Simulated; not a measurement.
# YTiO3: a trial structure relaxed, part 3 of 3

Aim: relax a trial structure of YTiO3 and see where it ends.

DFT PBE, scalar-relativistic, plane waves, PAW. Earlier steps stand in the parts before.

## 4. Full relaxation

The end of the coarse run is made exact in the group found at a tolerance of 0.06 Å and reduced to its primitive cell.

input.yaml

```yaml
crystal:
  lattice:
    - [4.2638043462, 0.0, 0.0]
    - [0.0, 4.2638043462, 0.0]
    - [0.0, 0.0, 7.0617683735]
  atoms:
    - { symbol: "Y", position: [0.5, 0.5, 0.0] }
    - { symbol: Ti, position: [0.5, 0.5, 0.5], spin: 2.54 }
    - { symbol: O, position: [0.0, 0.0, 0.0], spin: -0.24 }
    - { symbol: O, position: [0.0, 0.5, 0.0] }
    - { symbol: O, position: [0.5, 0.0, 0.0] }
basis:
  ecutwfc: 420
kpoints:
  mp_grid: { grid: [10, 10, 6] }
hamiltonian:
  xc: pbe
scf:
  occupations: { method: gaussian, width: 0.1 }
output:
  forces: true
  stress: true
  eigenvalues: true
  populations: true
magnetization:
  spin_polarized: true
relax:
  adjacent_minimum: "off"
  f_tol: 0.01
  max_steps: 80
  cell: { stress_tol: 0.05 }
```

The run is started by

```
$ dft run input.yaml --threads 1 --pin off --max-ram 2560MiB --backend cpu --events-out ev --progress --plain --runs-dir out
```

Output:

```text
Warning: where an SCF of this run starts from atoms to list the orders of its open shells, Ti (site 1, from 0) starts with 2.00 μB on its 3d shell, in the place of the 2.54 μB that the deck gives it: its open shells can hold no more by Hund's first rule. To start from spheres of the given moment, type scf.initial_density.shell_occupations: []
Warning: RAYON_NUM_THREADS=1 ignored (pool sized by the plan → 1); use --threads N
Engine: dft, aarch64-unknown-linux-gnu
Pseudopotentials: kind: paw
Pseudopotential: Y, paw, valence charge 11, recommended cutoff 420 eV (normal), Y.paw
Pseudopotential: Ti, paw, valence charge 12, recommended cutoff 420 eV (normal), Ti.paw
Pseudopotential: O, paw, valence charge 6, recommended cutoff 420 eV (normal), O.paw
Functional definition: PBE
  parameter kappa = 0.804
  parameter beta = 0.06672455060314922
  exchange = pbe_x(kappa = kappa, mu = beta*pi^2/3)
  correlation = pbe_c(beta = beta)
Crystal: 5 atoms, lattice volume = 128.383 Å³
Basis set: ecut = 420 eV, 2511 PW (Γ), exchange–correlation on 60×60×96 points (8 copies of the dense FFT grid, shifted against one another)
Bands: 27, of which v1, the nominal top of the filled ones, is band 21 counted from 1 (20 counted from 0)
Symmetry: 16 space group operations
Space group: P4/mmm (ITA 123), of the structure as read, at distance tolerance 5.0e-5 Å
Magnetic group: BNS 123.339 (UNI 999), of the structure as read, at distance tolerance 5.0e-5 Å
k-points: 84 of 600
Non-local potential: Y, projectors of the file, l = 0: 3, l = 1: 2, l = 2: 2, l = 3: 1
Non-local potential: Ti, projectors of the file, l = 0: 3, l = 1: 2, l = 2: 3, l = 3: 1
Non-local potential: O, projectors of the file, l = 0: 2, l = 1: 2, l = 2: 1
PAW form: soft (Blöchl's): semilocal exchange-correlation on the pseudo side does not see the compensation charge
PAW one-centre angular grid: Y, 590 points (default); XC on 64 Gauss nodes
PAW one-centre angular grid: Ti, 590 points (default); XC on 64 Gauss nodes
PAW one-centre angular grid: O, 110 points (default); XC on 64 Gauss nodes
Initial density: superposition of atomic densities (chi_scale 0.1, normalization cell, long waves kept (reshape's long-wave potential 0.64 eV rms))
Starting moments: Σ|m| = 2.78 μB on 2 of 5 sites
Initial wavefunctions: pseudopotential atomic-orbital guess
Functional: x = pbe(κ = 0.804, μ = 0.2195149727645171), c = pbe(β = 0.06672455060314922)
SCF iter   1: F=—  HF=-8042.191228 eV  |F-HF|=—  |Δ(HF+E_count)|=         —  Δρ=9.51e-2 (↑9.51e-2 ↓6.85e-2)  dr2=5.71e1  dr2_m=5.79e-1  M=2.527 μB ∫|m|=3.299 μB  β_m=0.30  ethr=3.10e-3  ⟨swp⟩=5.7  Hψ=20190  notcnv=0
Mixer restart at iter 1: flushing history
preconditioner: auto → Kerker (q_TF=auto, 2.256 Å⁻¹)  [metal: Δε(μ)=0.001 eV  Ē_g=5.787 eV  σ=0.100 eV  W_gap=0.00  n_scr=20 (ndim 8)  ℏωp=16.4 eV  f_vac=0.082  D(μ)=19.77/eV (n_scr^D=302)]
spin=Collinear: Kerker preconditioning applied to the charge; magnetization (m = ρ↑ − ρ↓) channel mixes plain (no charge-response kernel on spin).
SCF iter   2: F=—  HF=-8044.224609 eV  |F-HF|=—  |Δ(HF+E_count)|=    2.03e0  Δρ=4.85e-2 (↑4.85e-2 ↓2.77e-2)  dr2=1.48e1  dr2_m=4.21e-1  M=2.550 μB ∫|m|=3.700 μB  β_m=0.41  ethr=3.10e-3  ⟨swp⟩=3.6  Hψ=11570  notcnv=0  defer=5
SCF iter   3: F=—  HF=-8042.549859 eV  |F-HF|=—  |Δ(HF+E_count)|=    1.67e0  Δρ=1.84e-2 (↑1.84e-2 ↓1.53e-2)  dr2=1.33e0  dr2_m=5.17e-2  M=2.690 μB ∫|m|=3.509 μB  β_m=0.52  ethr=3.10e-3  ⟨swp⟩=3.2  Hψ=10599  notcnv=0  defer=131
SCF iter   4: F=—  HF=-8042.596473 eV  |F-HF|=—  |Δ(HF+E_count)|=   4.66e-2  Δρ=1.51e-2 (↑1.51e-2 ↓9.54e-3)  dr2=5.77e-1  dr2_m=3.66e-2  M=2.743 μB ∫|m|=3.386 μB  β_m=0.58  ethr=3.10e-3  ⟨swp⟩=2.0  Hψ=8234  notcnv=0  defer=175
SCF iter   5: F=—  HF=-8042.957580 eV  |F-HF|=—  |Δ(HF+E_count)|=   3.61e-1  Δρ=1.35e-2 (↑1.35e-2 ↓3.55e-3)  dr2=3.02e-1  dr2_m=5.88e-2  M=2.867 μB ∫|m|=3.137 μB  β_m=0.75  ethr=1.41e-3  ⟨swp⟩=2.0  Hψ=7500  notcnv=0  defer=175
SCF iter   6: F=—  HF=-8043.141563 eV  |F-HF|=—  |Δ(HF+E_count)|=   1.84e-1  Δρ=4.96e-3 (↑4.96e-3 ↓2.54e-3)  dr2=9.95e-2  dr2_m=9.82e-3  M=2.831 μB ∫|m|=2.947 μB  β_m=0.87  ethr=7.36e-4  ⟨swp⟩=2.4  Hψ=8415  notcnv=0  defer=137
SCF iter   7: F=—  HF=-8043.148468 eV  |F-HF|=—  |Δ(HF+E_count)|=         —  Δρ=2.00e-3 (↑2.00e-3 ↓1.83e-3)  dr2=9.76e-3  dr2_m=2.81e-3  M=2.806 μB ∫|m|=2.836 μB  β_m=0.87  ethr=2.43e-4  ⟨swp⟩=2.1  Hψ=6007  notcnv=0  defer=131
Mixer restart at iter 7: flushing history
SCF iter   8: F=—  HF=-8043.151028 eV  |F-HF|=—  |Δ(HF+E_count)|=   2.56e-3  Δρ=1.72e-3 (↑1.72e-3 ↓1.25e-3)  dr2=5.24e-3  dr2_m=1.07e-3  M=2.808 μB ∫|m|=2.814 μB  β_m=0.94  ethr=2.38e-5  ⟨swp⟩=2.0  Hψ=6956  notcnv=0  defer=130
SCF iter   9: F=—  HF=-8043.153199 eV  |F-HF|=—  |Δ(HF+E_count)|=   2.17e-3  Δρ=1.84e-3 (↑1.84e-3 ↓1.49e-3)  dr2=1.35e-2  dr2_m=6.07e-4  M=2.796 μB ∫|m|=2.799 μB  β_m=0.68  ethr=1.28e-5  ⟨swp⟩=2.0  Hψ=6665  notcnv=0  defer=134
SCF iter  10: F=—  HF=-8043.153043 eV  |F-HF|=—  |Δ(HF+E_count)|=   1.57e-4  Δρ=8.31e-4 (↑8.31e-4 ↓2.44e-4)  dr2=3.33e-4  dr2_m=2.32e-4  M=2.809 μB ∫|m|=2.812 μB  β_m=0.88  ethr=1.28e-5  ⟨swp⟩=2.0  Hψ=6727  notcnv=0  defer=125
SCF iter  11: F=—  HF=-8043.153672 eV  |F-HF|=—  |Δ(HF+E_count)|=   6.29e-4  Δρ=4.87e-4 (↑4.87e-4 ↓1.67e-4)  dr2=1.86e-4  dr2_m=6.91e-5  M=2.812 μB ∫|m|=2.815 μB  β_m=0.94  ethr=8.12e-7  ⟨swp⟩=2.0  Hψ=8135  notcnv=0  defer=126
SCF iter  12: F=—  HF=-8043.153968 eV  |F-HF|=—  |Δ(HF+E_count)|=   2.96e-4  Δρ=2.41e-4 (↑2.41e-4 ↓7.51e-5)  dr2=1.09e-4  dr2_m=1.29e-5  M=2.821 μB ∫|m|=2.824 μB  β_m=0.97  ethr=4.55e-7  ⟨swp⟩=2.1  Hψ=8202  notcnv=0  defer=131
SCF iter  13: F=—  HF=-8043.154004 eV  |F-HF|=—  |Δ(HF+E_count)|=   3.60e-5  Δρ=9.15e-5 (↑9.15e-5 ↓3.19e-5)  dr2=1.34e-5  dr2_m=1.99e-6  M=2.821 μB ∫|m|=2.824 μB  β_m=0.98  ethr=2.67e-7  ⟨swp⟩=2.2  Hψ=6965  notcnv=0  defer=130
SCF iter  14: F=—  HF=-8043.154215 eV  |F-HF|=—  |Δ(HF+E_count)|=   2.11e-4  Δρ=3.90e-5 (↑3.90e-5 ↓2.18e-5)  dr2=4.34e-6  dr2_m=5.05e-7  M=2.821 μB ∫|m|=2.825 μB  β_m=0.99  ethr=3.26e-8  ⟨swp⟩=2.0  Hψ=8180  notcnv=0  defer=130
SCF iter  15: F=—  HF=-8043.154216 eV  |F-HF|=—  |Δ(HF+E_count)|=   5.53e-7  Δρ=1.80e-5 (↑1.45e-5 ↓1.80e-5)  dr2=1.54e-6  dr2_m=1.39e-7  M=2.822 μB ∫|m|=2.825 μB  β_m=1.00  ethr=1.06e-8  ⟨swp⟩=2.0  Hψ=7694  notcnv=0  defer=130
SCF iter  16: F=—  HF=-8043.154216 eV  |F-HF|=—  |Δ(HF+E_count)|=   6.21e-7  Δρ=7.26e-6 (↑6.94e-6 ↓7.26e-6)  dr2=5.20e-7  dr2_m=1.97e-8  M=2.821 μB ∫|m|=2.825 μB  β_m=1.00  ethr=3.74e-9  ⟨swp⟩=2.0  Hψ=7421  notcnv=0  defer=130
SCF iter  17: F=—  HF=-8043.154216 eV  |F-HF|=—  |Δ(HF+E_count)|=   4.43e-8  Δρ=7.37e-6 (↑7.37e-6 ↓3.58e-6)  dr2=1.05e-7  dr2_m=1.04e-8  M=2.821 μB ∫|m|=2.825 μB  β_m=0.98  ethr=1.27e-9  ⟨swp⟩=2.0  Hψ=7399  notcnv=0  defer=130
SCF iter  18: F=—  HF=-8043.154216 eV  |F-HF|=—  |Δ(HF+E_count)|=   7.23e-8  Δρ=2.60e-6 (↑1.94e-6 ↓2.60e-6)  dr2=2.64e-8  dr2_m=2.69e-9  M=2.821 μB ∫|m|=2.825 μB  β_m=0.99  ethr=2.57e-10  ⟨swp⟩=2.2  Hψ=7999  notcnv=0  defer=130
SCF iter  19: F=-8043.154216 eV  HF=-8043.154216 eV  |F-HF|=7.14e-8  |Δ(HF+E_count)|=   4.72e-9  Δρ=4.12e-6 (↑4.12e-6 ↓2.23e-6)  dr2=8.35e-8  dr2_m=3.86e-9  M=2.821 μB ∫|m|=2.824 μB  ethr=6.44e-11  ⟨swp⟩=4.6  Hψ=15892  notcnv=0
the search or the solves at the SCF's close seem to have found levels that the self-consistency loop had missed (the run counts 1). By its estimate they hold under 1e-12 electrons; where the run keeps them, the occupations were computed again with them
SCF 1 converged in 19 iterations: F = -8043.154216 eV  dr2 = 8.35e-8
relax step   1: F+E_penalty+E_count = -8043.15421623 eV  Δ(F+E_penalty+E_count) = +0.000e0 eV  max|allowed force component| = 4.994e-28 eV/Å  Δτ_max = 0.0000 Å  P = +0.046 GPa  Ω = 128.383 Å³  (19 SCF iters, dr2 threshold 1.00e-7 eV, accepted)
[... 18 lines left out ...]
relax step   2: F+E_penalty+E_count = -8043.15393723 eV  Δ(F+E_penalty+E_count) = +2.790e-4 eV  max|allowed force component| = 1.173e-29 eV/Å  Δτ_max = 0.0000 Å  P = +0.025 GPa  Ω = 128.578 Å³  energy of the carried Pulay correction = -4.035e-4 eV  (10 SCF iters, dr2 threshold 3.56e-8 eV, accepted)
[... 17 lines left out ...]
relax step   3: F+E_penalty+E_count = -8043.15283216 eV  Δ(F+E_penalty+E_count) = +1.105e-3 eV  max|allowed force component| = 1.453e-29 eV/Å  Δτ_max = 0.0000 Å  P = -0.005 GPa  Ω = 129.193 Å³  energy of the carried Pulay correction = -1.700e-3 eV  (12 SCF iters, dr2 threshold 2.11e-8 eV, accepted)
[... 17 lines left out ...]
relax step   4: F+E_penalty+E_count = -8043.15470427 eV  Δ(F+E_penalty+E_count) = -1.872e-3 eV  max|allowed force component| = 1.215e-29 eV/Å  Δτ_max = 0.0000 Å  P = +0.018 GPa  Ω = 129.193 Å³  stress off target by 4.61e-2 GPa  SCF on the basis re-selected at this cell (its energy is not comparable with the rows above)  (12 SCF iters)
basis re-selected at this cell: Δ(F+E_penalty+E_count) = -1.872e-3 eV, ΔP = +0.023 GPa vs the last step (what re-selecting the basis moved, of the pressure what is left beyond the Pulay correction that the steps carried, after the strain that the cell walked since its last selection, with what the two solves' SCF thresholds leave and, on support functions, any second-order correction that the steps lacked; it is no measure of the basis error at this ecutwfc). This SCF's stress stands 4.61e-2 GPa from its target on what of the cell is left free (relax.cell.stress_tol is 5.00e-2 GPa) and its largest allowed force component is 1.21e-29 eV/Å (relax.f_tol is 1.00e-2 eV/Å): within both
SCF converged after 12 iterations
Magnetization: 2.8297 μB (21.9149 up, 19.0851 down)
Absolute magnetization: 2.8329 μB (∫|ρ↑−ρ↓|, with the PAW one-centre terms)
Spin contamination: 0.0315 ħ² per cell (⟨S²⟩ above its minimum at these occupations)
Per-site moments (μB) at R_I (Å): [(0.008563170751185815, 0.8792675691068362), (2.300952415708062, 1.4661530831312999), (0.04004671547727636, 0.8792675691068362), (0.006811870403558744, 0.8792675691068362), (0.006811870403558695, 0.8792675691068362)]
Free energy (F): -8043.154704 eV
Harris-Foulkes:  -8043.154704 eV  (|F-HF|=3.18e-11)
Internal energy: -8043.110534 eV  (E = F + TS)
E sigma→0 (E₀):  -8043.132619 eV
Entropy (-TS):   -0.044170 eV (-8.834 meV/atom)
Fermi energy:    3.204662 eV
--- Per-component energies (eV) ---
  E_band       = -526.888710
  E_kinetic    = 1088.350162
  E_local      = -4293.586837  (includes V_loc(G=0)·N_el)
  E_nonlocal   = 209.881425
  E_hartree    = 1696.928449
  E_xc         = -485.290270
  E_vxc        = -593.922002  (∫ρ·V_xc dr)
  E_paw        = -4346.745820  (= ΣΔE_a)
  E_vpaw       = -331.475287  (= ΣTr[D̂ρ^β])
  E_aug_tail   = 0.006994  (compensation charges beyond the density's cutoff)
  E_ewald      = -1912.654636
  E_smearing   = -0.044170  (= −TS)
  E_closure    = 0.000000  (closes the sum)
  Σ components = -8043.154704   (vs F -8043.154704, Δ=0.00e0)
--- Forces (eV/Å), atoms counted from 1 ---
  atom   1  Y     -0.00000000     0.00000000     0.00000000
  atom   2  Ti     0.00000000     0.00000000     0.00000000
  atom   3  O      0.00000000    -0.00000000     0.00000000
  atom   4  O     -0.00000000    -0.00000000     0.00000000
  atom   5  O      0.00000000    -0.00000000     0.00000000
  max |Σ_I F_I| component: 1.81e-29 eV/Å
--- Stress (GPa, compression-positive) ---
        0.004218       0.000000      -0.000000
        0.000000       0.004218       0.000000
       -0.000000       0.000000       0.046065
  P = ⅓ Tr σ = 0.0182 GPa (0.182 kbar)
--- Band table (eV; the first three rows and the last of 168) ---
  k-point 0 ↑: bands = ["-54.9246", "-37.5765", "-31.2402", "-31.2222", "-31.2222", "-17.9253", "-17.7043", "-17.7043", "-14.9089", "-13.6238", "-11.5762", "-1.2349", "-1.2349", "0.1791", "0.8286", "1.6649", "2.1882", "2.1882", "2.2806", "2.4429", "3.1731", "3.3737", "3.3737", "3.6153", "5.4128", "5.4128", "5.5817"]
[... 3 lines left out ...]
--- Relaxed structure (3 steps of the walk, 3 accepted, 1 SCFs on fresh bases) ---
  F+E_penalty+E_count = -8043.15470427 eV   max|allowed force component| = 1.215e-29 eV/Å   (the final SCF, on the basis selected at the relaxed cell)
  cell:  # Å, volume = 129.1932 Å³
    - [4.2631154865786, 1.1394618574421788e-33, 1.043319763220495e-32]
    - [1.1394618574421788e-33, 4.2631154865786, 1.3009107900544434e-33]
    - [1.5105957690228633e-32, 2.1545854190375295e-33, 7.108621009121454]
  atoms:
    - { symbol: Y, position: [0.5, 0.5, -4.261348403036313e-38] }
    - { symbol: Ti, position: [0.5, 0.5, 0.5] }
    - { symbol: O, position: [-4.7429954963974875e-35, 2.9113015834664886e-37, 1.0653371007599279e-38] }
    - { symbol: O, position: [-5.062797564278275e-35, 0.5, -9.588033906839188e-38] }
    - { symbol: O, position: [0.5, -4.697782100593528e-37, -9.58803390683598e-38] }
--- Löwdin populations: 5 sites ---
  site symbol       q [e]    m [muB]
     0      Y      9.9391     0.0592
     1     Ti     11.6017     2.6768
     2      O      6.3048     0.0416
     3      O      6.4958     0.0057
     4      O      6.4958     0.0057
  spilling = 0.003969 (of n_electrons = 41.000000)
```

Wall time 3.5 min (1 thread of Arm Neoverse V1, shared host); peak memory 0.73 GiB.

Relaxation path:

| step | energy from step 1 (eV/cell) | largest force component (eV/Å) | pressure (GPa) | volume (Å³) |
| --- | --- | --- | --- | --- |
| 1 | 0.0000 | 0.0000 | 0.05 | 128.38 |
| 2 | 0.0003 | 0.0000 | 0.03 | 128.58 |
| 3 | 0.0014 | 0.0000 | -0.01 | 129.19 |
| 4 | -0.0005 | 0.0000 | 0.02 | 129.19 |

Step 1 is the start. Step 4 repeats the geometry before it on a plane-wave basis chosen anew for that cell, so its energy need not be comparable with the rows above. The walk judges its steps with a correction for the finite basis (Pulay term) that this column leaves out, so accepted steps can climb here and lower ones be refused.

|  | before | after | change |
| --- | --- | --- | --- |
| a (Å) | 4.264 | 4.263 | 0.0 % |
| b (Å) | 4.264 | 4.263 | 0.0 % |
| c (Å) | 7.062 | 7.109 | +0.7 % |
| volume (Å³/atom) | 25.68 | 25.84 | +0.6 % |
| shortest distance (Å) | 2.132 | 2.132 | 0.0 % |
| space group (0.01 Å) | P4/mmm | P4/mmm | same |

Forces and stress were held to the start's 16 operations: a distortion of lower symmetry was not tested.

Site by site:

```csv
atom,moment in the atom's sphere (μB),Löwdin electrons
Y1,0.01,9.94
Ti2,2.30,11.60
O3,0.04,6.30
O4,0.01,6.50
O5,0.01,6.50
```

The Löwdin counts miss 0.16 of the 41 electrons, which the atomic orbitals do not span, so they are no charges.

## 5. Outcome

What follows sums up all 3 parts. Changes of volume or cell count from the first structure of part 1.

| quantity | value |
| --- | --- |
| symmetry at the end (tolerance 0.05 Å) | space group P4/mmm (No. 123) |
| conventional cell | a = 4.263 Å, b = 4.263 Å, c = 7.109 Å, α = 90.00°, β = 90.00°, γ = 90.00° |
| volume | 25.84 Å³/atom |
| energy over the elements (uncorrected; H, N, O, F and Cl as molecules) | +0.02 eV/atom |
| gap on the mesh | none (metal) |
| total moment | 2.83 μB/cell |

What this shows: The space group P4/mmm (No. 123) is kept, and the volume per atom grows by 98.0 % from the first guess. The formation energy of this structure is too near zero to say whether it is bound against the elements. No finished test with a distortion of lower symmetry is shown, so the end may be a saddle point. Other magnetic orders were not searched.
